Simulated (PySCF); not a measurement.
# MnBr5 (-2): ligand-field states, part 2 of 2

PySCF 2.14.0. Atoms count from 0. The steps go on from the part before.

## 5. Ligand-field states: state-averaged CASSCF (apical angle at 105°) in water

The job: settings as JSON, then the geometry in Å.

```
{"job": {"kind": "lf", "basis": {"metal": "x2c-TZVPall", "ligand": "x2c-SVPall"}, "nevpt": true, "solvent": "water", "reuse": true}, "charge": -2, "metal": "Mn", "open_shell": "d4"}
Mn     0.000000     0.000000     0.000000
Br     0.000000     0.000000     2.445000
Br     2.361689     0.000000    -0.632813
Br    -2.361689     0.000000    -0.632813
Br     0.000000     2.361689    -0.632813
Br    -0.000000    -2.361689    -0.632813
```

With the program's defaults for keys left out, this is: state-averaged CASSCF of the metal d shell, SC-NEVPT2 on the averaged canonical orbitals, state-interaction spin-orbit coupling.

Output:

```text
basis functions 208, electrons 202, active (4e, 5o)
start from the orbitals of the previous structure
stage 1: DIIS on the effective Fock matrix, level shift 0.30
cycle   1  E = -14173.5173053741  dE = -1.417e+04  max|g| = 3.099e+00
cycle   2  E = -14176.8229785771  dE = -3.306e+00  max|g| = 4.817e-01
cycle   3  E = -14177.1770416915  dE = -3.541e-01  max|g| = 8.182e-01
cycle   4  E = -14177.4450153460  dE = -2.680e-01  max|g| = 2.116e-01
cycle   5  E = -14177.5825432863  dE = -1.375e-01  max|g| = 1.167e-01
cycle   6  E = -14177.5452375343  dE =  3.731e-02  max|g| = 1.632e-01
cycle   7  E = -14177.4103613533  dE =  1.349e-01  max|g| = 1.891e-01
cycle   8  E = -14176.9975078941  dE =  4.129e-01  max|g| = 6.531e-01
cycle   9  E = -14175.9810938230  dE =  1.016e+00  max|g| = 1.329e+00
cycle  10  E = -14174.0949503991  dE =  1.886e+00  max|g| = 2.111e+00
cycle  11  E = -14171.9636779478  dE =  2.131e+00  max|g| = 2.780e+00
cycle  12  E = -14170.1450734167  dE =  1.819e+00  max|g| = 2.558e+00
cycle  13  E = -14169.2011740260  dE =  9.439e-01  max|g| = 2.464e+00
cycle  14  E = -14169.1228072551  dE =  7.837e-02  max|g| = 2.518e+00
cycle  15  E = -14169.3361955672  dE = -2.134e-01  max|g| = 2.474e+00
stage 2: quasi-Newton rotations from the point of smallest gradient
cycle  17  E = -14177.5876112641  dE = -5.068e-03  max|g| = 1.741e-01
cycle  18  E = -14177.6088691261  dE = -2.126e-02  max|g| = 1.256e-02
cycle  19  E = -14177.6092950035  dE = -4.259e-04  max|g| = 4.080e-03
cycle  20  E = -14177.6093384332  dE = -4.343e-05  max|g| = 1.422e-03
cycle  21  E = -14177.6093425448  dE = -4.112e-06  max|g| = 5.854e-04
cycle  22  E = -14177.6093429099  dE = -3.652e-07  max|g| = 8.105e-05
cycle  23  E = -14177.6093429416  dE = -3.165e-08  max|g| = 2.182e-05
cycle  24  E = -14177.6093429441  dE = -2.501e-09  max|g| = 8.993e-06
converged average energy = -14177.6093429441

 mult deg   label        CASSCF/cm-1   NEVPT2/cm-1
   5   1   5B1                 0.0           0.0
   5   1   5A1              8881.9       12380.6
   3   1   3A2             19867.1       16439.9
   3   2   3E              20071.5       17524.0
   5   2   5E              12794.4       18007.3
   5   1   5B2             13630.0       19839.0
   3   1   3B1             21298.0       20495.5
   3   2   3E              23304.1       20683.2
   3   1   3A2             24339.6       22145.9
   3   1   3A1             24536.4       23891.3
   3   1   3B1             27239.7       25298.6
   1   1   1B2             30668.7       25510.6
   1   1   1B1             30140.9       27610.8
   1   1   1A1             30113.3       27742.9
   1   2   1E              30242.3       27957.5
   1   2   1E              32559.5       28769.5
   3   1   3B2             28611.1       29197.0
   3   2   3E              28831.3       29422.8
   3   1   3A1             30560.4       31573.6
   1   1   1A1             35562.6       32405.8
   3   2   3E              30404.0       33311.7
   1   1   1A1             35857.5       34115.5
   1   1   1B1             35657.5       34119.5
   3   1   3B1             33223.3       34975.0
   1   1   1A2             36073.4       34987.8
   3   2   3E              33766.5       36038.8
   3   1   3A1             35023.1       36721.2
   3   2   3E              33482.7       36804.1
   3   1   3A2             33074.1       37478.5
   3   1   3B2             33773.8       37952.0
   1   1   1B2             37726.0       38585.6
   3   2   3E              37204.4       40408.4
   1   2   1E              39078.1       40609.1
   3   1   3A2             36733.7       40639.3
   3   1   3B1             41244.7       41017.3
   1   1   1B1             42061.9       41456.8
   1   1   1A1             42962.0       41477.7
   3   1   3B2             43251.9       42096.3
   3   1   3B2             38843.8       42101.5
   3   1   3A1             41963.6       42716.3
   1   2   1E              40735.9       43215.0
   3   2   3E              42075.4       43972.8
   3   1   3A2             39673.7       44035.0
   3   2   3E              42685.0       45168.9
   1   1   1B2             49633.8       47749.2
   1   1   1B2             43610.8       47765.7
   1   1   1A1             47085.3       47887.3
   1   2   1E              47311.6       47932.9
   1   1   1A2             44509.6       48162.3
   1   1   1B1             48216.7       50475.7
   1   2   1E              52215.4       50687.8
   1   1   1A2             52391.3       51166.7
   1   2   1E              50214.4       52593.5
   3   1   3A2             58662.1       54293.9
   1   1   1B1             56259.7       55780.6
   3   2   3E              59653.2       55879.3
   1   1   1A1             54704.4       56405.6
   1   2   1E              57859.8       57646.9
   3   1   3A2             63283.0       58842.8
   3   2   3E              64952.2       61296.8

spin-orbit levels / cm-1
      0.00  x1  5B1 1.00
      0.02  x1  5B1 1.00
      4.75  x2  5B1 1.00
      6.34  x1  5B1 1.00
  12359.70  x1  5A1 0.99
  12365.03  x2  5A1 1.00
  12380.73  x1  5A1 1.00
  12380.76  x1  5A1 1.00
  16442.19  x1  3A2 0.99
  16443.86  x2  3A2 0.99
  17409.43  x1  3E 0.99
  17421.71  x1  3E 1.00
  17528.94  x2  3E 0.99
  17622.91  x1  3E 0.99
  17643.43  x1  3E 0.99
  17827.57  x2  5E 1.00
  17901.22  x1  5E 0.99
  17901.66  x1  5E 0.98
  17986.97  x2  5E 0.98
  18067.70  x1  5E 0.97
  18098.14  x1  5E 0.99
  18184.31  x2  5E 0.99
  19850.75  x1  5B2 0.99
  19850.97  x1  5B2 0.99
  19855.00  x2  5B2 0.98
  19856.59  x1  5B2 0.98
  20462.84  x1  3E 0.94 3A2 0.04
  20497.78  x2  3B1 0.99
  20506.67  x1  3B1 0.99
  20549.46  x1  3E 0.99
```

It took 46 s on 1 thread of Arm Neoverse V1, shared host; peak memory 0.63 GiB.

From this job:

```tsv
quantity	value
spin-orbit constant ζ	258 cm⁻¹
```

Powder susceptibility:

```tsv
T (K)	χT (cm³ K/mol)	μ(eff)
2	2.511	4.48
20	2.968	4.87
100	2.981	4.88
300	2.989	4.89
```

## 6. Ligand-field states: state-averaged CASSCF (apical angle at 110°) in water

The job: settings as JSON, then the geometry in Å.

```
{"job": {"kind": "lf", "basis": {"metal": "x2c-TZVPall", "ligand": "x2c-SVPall"}, "nevpt": true, "solvent": "water", "reuse": true}, "charge": -2, "metal": "Mn", "open_shell": "d4"}
Mn     0.000000     0.000000     0.000000
Br     0.000000     0.000000     2.445000
Br     2.297548     0.000000    -0.836239
Br    -2.297548     0.000000    -0.836239
Br     0.000000     2.297548    -0.836239
Br    -0.000000    -2.297548    -0.836239
```

Method: state-averaged CASSCF of the metal d shell, SC-NEVPT2 on the averaged canonical orbitals, state-interaction spin-orbit coupling.

Output:

```text
basis functions 208, electrons 202, active (4e, 5o)
start from the orbitals of the previous structure
stage 1: DIIS on the effective Fock matrix, level shift 0.30
cycle   1  E = -14175.9370439023  dE = -1.418e+04  max|g| = 1.666e+00
cycle   2  E = -14177.1160462501  dE = -1.179e+00  max|g| = 4.935e-01
cycle   3  E = -14177.2793523821  dE = -1.633e-01  max|g| = 7.174e-01
cycle   4  E = -14177.4769018078  dE = -1.975e-01  max|g| = 1.786e-01
cycle   5  E = -14177.5737206169  dE = -9.682e-02  max|g| = 1.316e-01
cycle   6  E = -14177.5354532683  dE =  3.827e-02  max|g| = 1.129e-01
cycle   7  E = -14177.2913612565  dE =  2.441e-01  max|g| = 4.829e-01
cycle   8  E = -14176.4918282420  dE =  7.995e-01  max|g| = 1.015e+00
cycle   9  E = -14175.3146492748  dE =  1.177e+00  max|g| = 1.626e+00
cycle  10  E = -14173.7333859162  dE =  1.581e+00  max|g| = 2.244e+00
cycle  11  E = -14172.1149921770  dE =  1.618e+00  max|g| = 2.786e+00
cycle  12  E = -14170.5816191388  dE =  1.533e+00  max|g| = 2.615e+00
cycle  13  E = -14169.8987812611  dE =  6.828e-01  max|g| = 2.497e+00
cycle  14  E = -14170.1368427162  dE = -2.381e-01  max|g| = 2.491e+00
cycle  15  E = -14170.6370541811  dE = -5.002e-01  max|g| = 2.608e+00
stage 2: quasi-Newton rotations from the point of smallest gradient
cycle  17  E = -14177.5832759759  dE = -4.782e-02  max|g| = 1.010e-01
cycle  18  E = -14177.5933672991  dE = -1.009e-02  max|g| = 4.289e-02
cycle  19  E = -14177.5959769418  dE = -2.610e-03  max|g| = 9.230e-03
cycle  20  E = -14177.5961144192  dE = -1.375e-04  max|g| = 2.632e-03
cycle  21  E = -14177.5961372234  dE = -2.280e-05  max|g| = 1.010e-03
cycle  22  E = -14177.5961402882  dE = -3.065e-06  max|g| = 2.720e-04
cycle  23  E = -14177.5961405031  dE = -2.149e-07  max|g| = 1.115e-04
cycle  24  E = -14177.5961405234  dE = -2.033e-08  max|g| = 2.625e-05
cycle  25  E = -14177.5961405244  dE = -9.895e-10  max|g| = 1.048e-05
cycle  26  E = -14177.5961405245  dE = -8.549e-11  max|g| = 1.930e-06
converged average energy = -14177.5961405245

 mult deg   label        CASSCF/cm-1   NEVPT2/cm-1
   5   1   5B1                 0.0           0.0
   5   1   5A1              8754.3       12646.6
   5   2   5E              11399.8       16389.3
   3   1   3A2             19915.0       16743.5
   3   2   3E              20484.8       18756.6
   3   2   3E              22644.1       19519.5
   5   1   5B2             13350.3       19770.4
   3   1   3B1             21205.6       20447.5
   3   1   3A2             24148.2       22000.6
   3   1   3A1             24306.3       23730.3
   3   1   3B1             27036.9       25172.0
   1   1   1B2             30568.9       25632.9
   1   1   1B1             30038.8       27669.6
   1   1   1A1             30003.4       27748.5
   1   2   1E              30190.7       28208.6
   3   2   3E              27908.1       28242.7
   1   2   1E              32246.8       28432.6
   3   1   3B2             28226.1       29029.4
   1   1   1A1             34367.4       30786.1
   3   1   3A1             30340.6       31700.1
   3   2   3E              30189.8       33671.2
   1   1   1B1             35357.0       34028.9
   3   1   3B1             32636.0       34742.9
   1   1   1A2             35860.2       35001.8
   1   1   1A1             36185.1       35011.9
   3   2   3E              32366.2       35126.7
   3   2   3E              33052.7       35647.9
   3   1   3A2             32001.5       36291.0
   3   1   3A1             34730.9       36766.9
   3   1   3B2             33419.9       37818.9
   1   1   1B2             37402.3       38539.2
   3   1   3B1             39789.3       38929.4
   3   2   3E              36024.7       39097.1
   3   1   3A2             35355.7       39157.9
   1   2   1E              38925.0       41092.7
   1   1   1B1             41678.6       41257.0
   1   1   1A1             42770.1       41401.0
   3   1   3B2             38014.8       41571.5
   3   1   3B2             42438.9       41597.7
   1   2   1E              39776.8       41910.4
   3   1   3A1             41514.9       42437.5
   3   2   3E              41830.5       43430.2
   3   2   3E              40628.2       43619.2
   3   1   3A2             39245.0       43837.9
   1   1   1A2             42320.8       45451.6
   1   2   1E              46078.3       46465.0
   1   1   1B2             43174.4       47496.7
   1   1   1B2             49301.0       47529.4
   1   1   1A1             46572.0       47596.9
   1   1   1B1             47155.6       49224.9
   1   2   1E              51833.6       50196.7
   1   1   1A2             51921.4       50663.9
   1   2   1E              48998.7       51691.9
   3   1   3A2             58398.6       53770.3
   3   2   3E              58846.1       54646.9
   1   1   1B1             55647.8       55549.4
   1   1   1A1             52981.3       55647.2
   1   2   1E              56539.0       56350.3
   3   1   3A2             62514.8       58263.6
   3   2   3E              63818.2       60008.6

spin-orbit levels / cm-1
      0.00  x1  5B1 1.00
      0.01  x1  5B1 1.00
      4.45  x2  5B1 1.00
      5.93  x1  5B1 1.00
  12619.30  x1  5A1 0.99
  12625.94  x2  5A1 0.99
  12645.57  x1  5A1 1.00
  12645.61  x1  5A1 1.00
  16204.78  x2  5E 0.99
  16284.57  x1  5E 0.99
  16290.69  x1  5E 0.98
  16377.70  x2  5E 0.99
  16466.00  x1  5E 0.99
  16483.32  x1  5E 0.99
  16577.13  x2  5E 1.00
  16748.19  x1  3A2 0.99
  16750.84  x2  3A2 0.99
  18658.24  x1  3E 0.99
  18673.65  x1  3E 1.00
  18763.54  x2  3E 1.00
  18828.62  x1  3E 0.99
  18857.61  x1  3E 1.00
  19293.84  x1  3E 0.96
  19356.79  x1  3E 0.99
  19522.03  x2  3E 0.98
  19727.41  x1  3E 0.99
  19728.41  x1  3E 0.92 5B2 0.07
  19776.93  x2  5B2 0.99
  19778.83  x1  5B2 0.92 3E 0.07
  19780.22  x1  5B2 1.00
```

Wall time 49 s (1 thread of Arm Neoverse V1, shared host); peak memory 0.66 GiB.

From this job:

```tsv
quantity	value
spin-orbit constant ζ	257 cm⁻¹
```

Powder susceptibility:

```tsv
T (K)	χT (cm³ K/mol)	μ(eff)
2	2.537	4.50
20	2.967	4.87
100	2.980	4.88
300	2.988	4.89
```

## 7. The runs side by side

From the NEVPT2 states (cm⁻¹; the spread is that of the fitted one-electron ligand-field levels):

```tsv
step	setting	ground state	next state	orbital spread	Racah B	ζ	μ(eff), 300 K
2	as given	5B1	5A1 at 12077	16178	887	258	4.89
3	apical angle at 90	5B1	5A1 at 10811	17789	894	260	4.89
4	apical angle at 95	5B1	5A1 at 11589	16969	893	259	4.89
5	apical angle at 105	5B1	5A1 at 12381	15927	877	258	4.89
6	apical angle at 110	5B1	5A1 at 12647	15759	863	257	4.89
```

## 8. Summary of results

The summary covers parts 1 to 2.

| quantity | value |
| --- | --- |
| spin-orbit constant ζ (step 2, state-averaged CASSCF in water) | 258 cm⁻¹ |
| ground multiplicity, μ(eff) at 300 K (step 2, 5 donors at 2.44 to 2.45 Å) | 5, 4.89 μB |
| ground multiplicity, μ(eff) at 300 K (step 3, 5 donors at 2.44 Å) | 5, 4.89 μB |
| ground multiplicity, μ(eff) at 300 K (step 4, 5 donors at 2.44 Å) | 5, 4.89 μB |
| ground multiplicity, μ(eff) at 300 K (step 5, 5 donors at 2.44 to 2.45 Å) | 5, 4.89 μB |
| ground multiplicity, μ(eff) at 300 K (step 6, 5 donors at 2.44 Å) | 5, 4.89 μB |

In words: In step 2, χT goes from 2.48 at 2 K to 2.99 cm³ K/mol at 300 K, as higher levels fill or mix in. The spread of the ligand-field levels runs from 15759 cm⁻¹ (apical angle at 110) to 17789 cm⁻¹ (apical angle at 90); μ(eff) at 300 K: 4.89 μB. The bonding is strongly covalent, and an active space of the metal's shell alone is small for it, so these values are rough.
